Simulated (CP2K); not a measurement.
# CBrF3 (bromofluoroform): a chain of runs

Aim: a series of 9 runs (PBE/cc-pVDZ, PBE/aug-cc-pVDZ, PBE/cc-pVTZ, PBE/aug-cc-pVTZ, PBE/cc-pVQZ) of CBrF3 (bromofluoroform). 

Program for the calculation: CP2K 2026.2.

### Step 1. The structure to begin with

CBrF3: 5 atoms, total charge 0, spin state singlet. As SMILES, `FC(F)(F)Br`. One bond was lengthened or shortened from a relaxed shape.

Bond lengths: F1–C2 1.319 Å, C2–F3 1.319 Å, C2–F4 1.319 Å, C2–Br5 2.133 Å. Angles: F1–C2–F3 108.8°, F1–C2–F4 108.9°, F1–C2–Br5 110.0°, F3–C2–F4 108.9°, F3–C2–Br5 110.0°, F4–C2–Br5 110.2°.

### Step 2. Energy and gradient at PBE/cc-pVDZ (run 1)

Contents of calc.inp:

```
&GLOBAL
  PROJECT calc
  RUN_TYPE ENERGY_FORCE
  PRINT_LEVEL MEDIUM
&END GLOBAL

&FORCE_EVAL
  METHOD Quickstep
  &DFT
    BASIS_SET_FILE_NAME ./cc_pvdz.basis
    POTENTIAL_FILE_NAME POTENTIAL
    CHARGE 0
    MULTIPLICITY 1
    &QS
      METHOD GAPW
      EPS_DEFAULT 1.0E-10
    &END QS
    # real-space grids
    &MGRID
      CUTOFF 280
      REL_CUTOFF 50
      NGRIDS 4
    &END MGRID
    # cluster boundary conditions
    &POISSON
      PERIODIC NONE
      POISSON_SOLVER MULTIPOLE
    &END POISSON
    # self-consistent field
    &SCF
      SCF_GUESS ATOMIC
      EPS_SCF 1.0E-06
      MAX_SCF 80
      ADDED_MOS 5
      &DIAGONALIZATION
        ALGORITHM STANDARD
      &END DIAGONALIZATION
      &MIXING
        METHOD DIRECT_P_MIXING
        ALPHA 0.4
      &END MIXING
    &END SCF
    &XC
      &XC_FUNCTIONAL
        &GGA_X_PBE
        &END GGA_X_PBE
        &GGA_C_PBE
        &END GGA_C_PBE
      &END XC_FUNCTIONAL
    &END XC
    # extra output
    &PRINT
      &MOMENTS
        PERIODIC F
        REFERENCE COM
        MAX_MOMENT 1
      &END MOMENTS
      &MO ON
        ENERGIES T
        OCCUPATION_NUMBERS T
        NDIGITS 6
        &EACH
          QS_SCF 0
        &END EACH
        ADD_LAST NUMERIC
      &END MO
      &HIRSHFELD OFF
      &END HIRSHFELD
    &END PRINT
  &END DFT
  &SUBSYS
    &CELL
      ABC [angstrom] 10.2 11 10.4
      PERIODIC NONE
    &END CELL
    &COORD
      UNIT bohr
      F      0.2028319    -0.2019531     2.7335361
      C      0.2120726    -0.4820295     0.2569933
      F     -1.1952442    -2.4517288    -0.3349634
      F      2.5491536    -0.9063486    -0.4968562
      Br    -1.2404918     2.8354396    -1.5143887
    &END COORD
    &TOPOLOGY
      &CENTER_COORDINATES
      &END CENTER_COORDINATES
    &END TOPOLOGY
    &KIND F
      BASIS_SET cc-pVDZ
      POTENTIAL ALL
    &END KIND
    &KIND C
      BASIS_SET cc-pVDZ
      POTENTIAL ALL
    &END KIND
    &KIND Br
      BASIS_SET cc-pVDZ
      POTENTIAL ALL
    &END KIND
  &END SUBSYS
  # extra output
  &PRINT
    &FORCES ON
    &END FORCES
  &END PRINT
&END FORCE_EVAL
```

Run with:

```sh
$ OMP_NUM_THREADS=2 cp2k.psmp -i calc.inp > calc.out 2>&1
```

Standard output, cut to the lines that bear on the results:

```text
CP2K| version string:                                       CP2K version 2026.2
[...]
 GLOBAL| Method name                                                        CP2K
[...]
 GLOBAL| Run type                                                   ENERGY_FORCE
[...]
 DFT| Spin restricted Kohn-Sham (RKS) calculation                            RKS
 DFT| Multiplicity                                                             1
[...]
 DFT| Charge                                                                   0
[...]
 FUNCTIONAL| GGA_X_PBE:
[...]
 FUNCTIONAL| GGA_C_PBE:
[...]
 QS| Method:                                                                GAPW
[...]
 QS| Density cutoff [a.u.]:                                                140.0
[...]
 QS| Relative density cutoff [a.u.]:                                        25.0
[...]
                             - Atoms:                                          5
[...]
                             - Spherical basis functions:                     83
[...]
 Number of electrons:                                                         68
[...]
     1 P_Mix/Diag. 0.40E+00    0.9     0.76687575     -2911.7383876864 -2.91E+03
[...]
    14 DIIS/Diag.  0.26E-06    1.0     0.00000076     -2911.0641329197 -9.09E-13
  *** SCF run converged in    14 steps ***
[...]
  Overlap energy of the core charge distribution:               0.00000009354856
  Self energy of the core charge distribution:              -1033.93515551944733
  Core Hamiltonian energy:                                  -2096.26976047651897
  Hartree energy:                                             125.84809894440640
  Exchange-correlation energy:                                -27.00738398046170
[...]
                     Mulliken Population Analysis
 #  Atom  Element  Kind  Atomic population                           Net charge
       1     F        1          9.068661                             -0.068661
       2     C        2          5.696274                              0.303726
       3     F        1          9.069022                             -0.069022
       4     F        1          9.068449                             -0.068449
       5     Br       3         35.097594                             -0.097594
 # Total charge                             68.000000                  0.000000
[...]
  Dipole moment [Debye]
    X=  0.2372039E+00 Y= -0.5310571E+00 Z=  0.2855593E+00  Total=      0.6479441
  Decoupling Energy:                                               0.0000220831
 ENERGY| Total FORCE_EVAL ( QS ) energy [hartree]          -2911.064132919705116
 FORCES| Atomic forces [hartree/bohr]
 FORCES|   Atom     x               y               z               |f|
 FORCES|      1 -3.57219579E-03  1.01783582E-02  1.29201724E-02   1.68312333E-02
 FORCES|      2 -7.49387441E-03  1.69918096E-02 -8.73085757E-03   2.05209069E-02
 FORCES|      3 -1.35055752E-02 -5.78450163E-03 -8.64390579E-03   1.70463524E-02
 FORCES|      4  1.27798994E-02  5.32590107E-03 -9.74937944E-03   1.69334418E-02
 FORCES|      5  1.26642970E-02 -2.58302610E-02  1.52238775E-02   3.25477073E-02
 FORCES| Sum     8.72550955E-04  8.81306223E-04  1.01990705E-03
 FORCES| Total atomic force                                       1.60569493E-03
[...]
```

Run time: 17 s. Hardware: 2 threads of AMD EPYC 7R13 (Zen 3), shared host; peak memory 0.75 GiB.

### Step 3. Energy and forces at PBE/aug-cc-pVDZ (run 2)

Contents of job.inp:

```
&GLOBAL
   PROJECT job
   RUN_TYPE ENERGY_FORCE
   PRINT_LEVEL MEDIUM
&END GLOBAL

&FORCE_EVAL
   METHOD QS
   &DFT
      BASIS_SET_FILE_NAME ./aug_cc_pvdz.basis
      POTENTIAL_FILE_NAME POTENTIAL
      &QS
         METHOD GAPW
         EPS_DEFAULT 1.0E-10
      &END QS
      &MGRID
         CUTOFF 280
         REL_CUTOFF 50
         NGRIDS 4
      &END MGRID
      &POISSON
         PERIODIC NONE
         POISSON_SOLVER MULTIPOLE
      &END POISSON
      &SCF
         SCF_GUESS ATOMIC
         EPS_SCF 1.0E-06
         MAX_SCF 80
         ADDED_MOS 5
         &DIAGONALIZATION
            ALGORITHM STANDARD
         &END DIAGONALIZATION
         &MIXING
            METHOD DIRECT_P_MIXING
            ALPHA 0.4
         &END MIXING
      &END SCF
      &XC
         &XC_FUNCTIONAL
            &GGA_X_PBE
            &END GGA_X_PBE
            &GGA_C_PBE
            &END GGA_C_PBE
         &END XC_FUNCTIONAL
      &END XC
      &PRINT
         &MOMENTS
            PERIODIC F
            REFERENCE COM
            MAX_MOMENT 1
         &END MOMENTS
         &MO ON
            ENERGIES T
            OCCUPATION_NUMBERS T
            NDIGITS 6
            &EACH
               QS_SCF 0
            &END EACH
            ADD_LAST NUMERIC
         &END MO
         &HIRSHFELD OFF
         &END HIRSHFELD
      &END PRINT
   &END DFT
   &SUBSYS
      &CELL
         ABC 10.2 10.8 10.4
         PERIODIC NONE
      &END CELL
      &COORD
         UNIT bohr
         F      0.0707513     0.0997020     2.5724653
         C      0.0799921    -0.1803744     0.0959225
         F     -1.3273247    -2.1500737    -0.4960342
         F      2.4170731    -0.6046935    -0.6579270
         Br    -1.2404918     2.8354396    -1.5143887
      &END COORD
      &TOPOLOGY
         &CENTER_COORDINATES
         &END CENTER_COORDINATES
      &END TOPOLOGY
      &KIND F
         BASIS_SET aug-cc-pVDZ
         POTENTIAL ALL
      &END KIND
      &KIND C
         BASIS_SET aug-cc-pVDZ
         POTENTIAL ALL
      &END KIND
      &KIND Br
         BASIS_SET aug-cc-pVDZ
         POTENTIAL ALL
      &END KIND
   &END SUBSYS
   &PRINT
      &FORCES ON
      &END FORCES
   &END PRINT
&END FORCE_EVAL
```

Run with:

```sh
$ OMP_NUM_THREADS=2 cp2k.psmp job.inp > job.out
```

Standard output, cut to the lines that bear on the results:

```text
CP2K| version string:                                       CP2K version 2026.2
[...]
 GLOBAL| Method name                                                        CP2K
[...]
 GLOBAL| Run type                                                   ENERGY_FORCE
[...]
 DFT| Spin restricted Kohn-Sham (RKS) calculation                            RKS
 DFT| Multiplicity                                                             1
[...]
 DFT| Charge                                                                   0
[...]
 FUNCTIONAL| GGA_X_PBE:
[...]
 FUNCTIONAL| GGA_C_PBE:
[...]
 QS| Method:                                                                GAPW
[...]
 QS| Density cutoff [a.u.]:                                                140.0
[...]
 QS| Relative density cutoff [a.u.]:                                        25.0
[...]
                             - Atoms:                                          5
[...]
                             - Spherical basis functions:                    128
[...]
 Number of electrons:                                                         68
[...]
     1 P_Mix/Diag. 0.40E+00    1.0     0.84754368     -2911.9482211249 -2.91E+03
[...]
    13 DIIS/Diag.  0.27E-06    1.2     0.00000044     -2911.1030611627 -4.55E-12
  *** SCF run converged in    13 steps ***
[...]
  Overlap energy of the core charge distribution:               0.00000019690939
  Self energy of the core charge distribution:              -1033.93515551944733
  Core Hamiltonian energy:                                  -2096.31336596962637
  Hartree energy:                                             125.80343921753817
  Exchange-correlation energy:                                -26.98152146393014
[...]
 ENERGY| Total FORCE_EVAL ( QS ) energy [hartree]          -2911.103061162700214
 FORCES| Atomic forces [hartree/bohr]
 FORCES|   Atom     x               y               z               |f|
 FORCES|      1 -6.18522303E-04  4.72489512E-03  2.90972418E-02   2.94848551E-02
 FORCES|      2 -6.04189905E-03  1.37227177E-02 -7.04022632E-03   1.65644894E-02
 FORCES|      3 -1.76015758E-02 -2.25819933E-02 -7.95345914E-03   2.97156424E-02
 FORCES|      4  2.75123255E-02 -3.63022906E-03 -9.88796048E-03   2.94597757E-02
 FORCES|      5 -3.26753501E-03  7.08720693E-03 -5.32247193E-03   9.44637468E-03
 FORCES| Sum    -1.72066263E-05 -6.77402643E-04 -1.10687609E-03
 FORCES| Total atomic force                                       1.29782321E-03
[...]
```

Wall time 18 s (2 threads of AMD EPYC 7R13 (Zen 3), shared host); peak memory 0.76 GiB.

Runs 3 to 8 aren't shown in full; the table further down has their settings and results.

### Step 4. Energy and forces at PBE/cc-pVQZ (run 9)

Contents of mol.inp:

```
&GLOBAL
    PROJECT_NAME mol
    RUN_TYPE ENERGY_FORCE
    PRINT_LEVEL MEDIUM
&END GLOBAL

&FORCE_EVAL
    METHOD Quickstep
    &DFT
        BASIS_SET_FILE_NAME ./cc_pvqz.basis
        POTENTIAL_FILE_NAME POTENTIAL
        &QS
            METHOD GAPW
            EPS_DEFAULT 1.0E-10
        &END QS
        &MGRID
            CUTOFF 280
            REL_CUTOFF 50
            NGRIDS 4
        &END MGRID
        &POISSON
            PERIODIC NONE
            POISSON_SOLVER MULTIPOLE
        &END POISSON
        &SCF
            SCF_GUESS ATOMIC
            EPS_SCF 1.0E-06
            MAX_SCF 80
            ADDED_MOS 5
            &DIAGONALIZATION
                ALGORITHM STANDARD
            &END DIAGONALIZATION
            &MIXING
                METHOD DIRECT_P_MIXING
                ALPHA 0.4
            &END MIXING
        &END SCF
        &XC
            &XC_FUNCTIONAL
                &GGA_X_PBE
                &END GGA_X_PBE
                &GGA_C_PBE
                &END GGA_C_PBE
            &END XC_FUNCTIONAL
        &END XC
        &PRINT
            &MOMENTS
                PERIODIC F
                REFERENCE COM
                MAX_MOMENT 1
            &END MOMENTS
            &MO ON
                ENERGIES T
                OCCUPATION_NUMBERS T
                NDIGITS 6
                &EACH
                    QS_SCF 0
                &END EACH
                ADD_LAST NUMERIC
            &END MO
            &HIRSHFELD OFF
            &END HIRSHFELD
        &END PRINT
    &END DFT
    &SUBSYS
        &CELL
            ABC 10.2 11 10.4
            PERIODIC NONE
        &END CELL
        &COORD
            UNIT bohr
            F      0.2028319    -0.2019531     2.7335361
            C      0.2120726    -0.4820295     0.2569933
            F     -1.1952442    -2.4517288    -0.3349634
            F      2.5491536    -0.9063486    -0.4968562
            Br    -1.2404918     2.8354396    -1.5143887
        &END COORD
        &TOPOLOGY
            &CENTER_COORDINATES
            &END CENTER_COORDINATES
        &END TOPOLOGY
        &KIND F
            BASIS_SET cc-pVQZ
            POTENTIAL ALL
        &END KIND
        &KIND C
            BASIS_SET cc-pVQZ
            POTENTIAL ALL
        &END KIND
        &KIND Br
            BASIS_SET cc-pVQZ
            POTENTIAL ALL
        &END KIND
    &END SUBSYS
    &PRINT
        &FORCES ON
        &END FORCES
    &END PRINT
&END FORCE_EVAL
```

Run with:

```sh
$ OMP_NUM_THREADS=2 cp2k.psmp -i mol.inp > mol.out 2>&1
```

Standard output, cut to the lines that bear on the results:

```text
CP2K| version string:                                       CP2K version 2026.2
[...]
 GLOBAL| Method name                                                        CP2K
[...]
 GLOBAL| Run type                                                   ENERGY_FORCE
[...]
 DFT| Spin restricted Kohn-Sham (RKS) calculation                            RKS
 DFT| Multiplicity                                                             1
[...]
 DFT| Charge                                                                   0
[...]
 FUNCTIONAL| GGA_X_PBE:
[...]
 FUNCTIONAL| GGA_C_PBE:
[...]
 QS| Method:                                                                GAPW
[...]
 QS| Density cutoff [a.u.]:                                                140.0
[...]
 QS| Relative density cutoff [a.u.]:                                        25.0
[...]
                             - Atoms:                                          5
[...]
                             - Spherical basis functions:                    288
[...]
 Number of electrons:                                                         68
[...]
     1 P_Mix/Diag. 0.40E+00    1.2     0.84106253     -2911.9856251923 -2.91E+03
[...]
    15 DIIS/Diag.  0.25E-06    1.4     0.00000033     -2911.2884106759  5.00E-12
  *** SCF run converged in    15 steps ***
[...]
  Overlap energy of the core charge distribution:               0.00000009354856
  Self energy of the core charge distribution:              -1033.93515551944733
  Core Hamiltonian energy:                                  -2096.30556164412656
  Hartree energy:                                             112.40809264381664
  Exchange-correlation energy:                                -24.67646131954152
[...]
 ENERGY| Total FORCE_EVAL ( QS ) energy [hartree]          -2911.288410675853811
 FORCES| Atomic forces [hartree/bohr]
 FORCES|   Atom     x               y               z               |f|
 FORCES|      1 -3.35659624E-03  9.27043604E-03  9.25854323E-03   1.35251006E-02
 FORCES|      2 -7.33715906E-03  1.66418933E-02 -8.56820710E-03   2.01047429E-02
 FORCES|      3 -1.10727415E-02 -3.12653822E-03 -7.44982644E-03   1.37069603E-02
 FORCES|      4  9.27043312E-03  5.53322191E-03 -8.30292589E-03   1.36196936E-02
 FORCES|      5  1.23761533E-02 -2.83785396E-02  1.42747531E-02   3.40922169E-02
 FORCES| Sum    -1.19910398E-04 -5.95265235E-05 -7.87663097E-04
 FORCES| Total atomic force                                       7.98958738E-04
[...]
```

It took 23 s on 2 threads of AMD EPYC 7R13 (Zen 3), shared host; peak memory 0.8 GiB.

### Step 5. All runs side by side

```
run            level                cell     partner   energy (Eh)  dipole moment (D)  HOMO energy (eV)  LUMO energy (eV)  wall time
  1      PBE/cc-pVDZ    (10.2, 11, 10.4)  bond moved  -2911.064133               0.65             -7.24             -2.86       17 s
  2  PBE/aug-cc-pVDZ  (10.2, 10.8, 10.4)        base  -2911.103061               0.17             -7.77             -2.08       18 s
  3  PBE/aug-cc-pVDZ    (10.2, 11, 10.4)  bond moved  -2911.097354               0.38             -7.57             -3.33       20 s
  4      PBE/cc-pVTZ  (10.2, 10.8, 10.4)        base  -2911.261409               0.08             -7.68             -1.87       18 s
  5      PBE/cc-pVTZ    (10.2, 11, 10.4)  bond moved  -2911.255712               0.49             -7.48             -3.12       19 s
  6  PBE/aug-cc-pVTZ  (10.2, 10.8, 10.4)        base  -2911.269040               0.20             -7.77             -2.06       21 s
  7  PBE/aug-cc-pVTZ    (10.2, 11, 10.4)  bond moved  -2911.263300               0.35             -7.58             -3.28       20 s
  8      PBE/cc-pVQZ  (10.2, 10.8, 10.4)        base  -2911.294392               0.16             -7.74             -1.99       21 s
  9      PBE/cc-pVQZ    (10.2, 11, 10.4)  bond moved  -2911.288411               0.39             -7.54             -3.22       23 s
```

Convergence of the total energy of singlet CBrF3 with the basis set, against the last point:

| basis set | from the last (mEh) | wall time |
| --- | --- | --- |
| aug-cc-pVDZ | +191.331 | 18 s |
| cc-pVTZ | +32.983 | 18 s |
| aug-cc-pVTZ | +25.352 | 21 s |
| cc-pVQZ | +0.000 | 21 s |

Convergence of the dipole moment of singlet CBrF3 with the basis set, against the last point:

```csv
basis set,from the last (D),wall time
aug-cc-pVDZ,+0.0089,18 s
cc-pVTZ,-0.0860,18 s
aug-cc-pVTZ,+0.0365,21 s
cc-pVQZ,+0.0000,21 s
```

### Step 6. Summary of results

| quantity | value |
| --- | --- |
| run 9, PBE/cc-pVQZ: total energy | -2911.28841 Eh |
| run 9, PBE/cc-pVQZ: dipole moment | 0.39 D |
| run 9, PBE/cc-pVQZ: HOMO energy | -7.54 eV |
| run 9, PBE/cc-pVQZ: LUMO energy | -3.22 eV |
| run 9, PBE/cc-pVQZ: HOMO–LUMO gap | 4.32 eV |
| run 9, PBE/cc-pVQZ: largest force on an atom | 1.753 eV/Å |
| energy change with the C2–Br5 bond stretched from 1.939 to 2.133 Å, PBE/aug-cc-pVDZ | 0.155 eV |
| energy change with the C2–Br5 bond stretched from 1.939 to 2.133 Å, PBE/cc-pVTZ | 0.155 eV |
| energy change with the C2–Br5 bond stretched from 1.939 to 2.133 Å, PBE/aug-cc-pVTZ | 0.156 eV |
| energy change with the C2–Br5 bond stretched from 1.939 to 2.133 Å, PBE/cc-pVQZ | 0.163 eV |

**Reading.** At PBE/aug-cc-pVDZ: with the C2–Br5 bond stretched from 1.939 to 2.133 Å the energy rises by 0.16 eV (3.6 kcal/mol). The first shape isn't relaxed at this level, so the change isn't measured from a minimum. At PBE/cc-pVTZ: with the C2–Br5 bond stretched from 1.939 to 2.133 Å the energy rises by 0.16 eV (3.6 kcal/mol). At PBE/aug-cc-pVTZ: with the C2–Br5 bond stretched from 1.939 to 2.133 Å the energy rises by 0.16 eV (3.6 kcal/mol). At PBE/cc-pVQZ: with the C2–Br5 bond stretched from 1.939 to 2.133 Å the energy rises by 0.16 eV (3.8 kcal/mol). Over runs 1, 3, 5, 7, 9 the dipole moment (its size) runs from 0.35 D (PBE/aug-cc-pVTZ) to 0.65 D (PBE/cc-pVDZ). Over runs 1, 3, 5, 7, 9 the HOMO–LUMO gap runs from 4.24 eV (PBE/aug-cc-pVDZ) to 4.38 eV (PBE/cc-pVDZ). All runs together took 3 min, the longest 23 s.
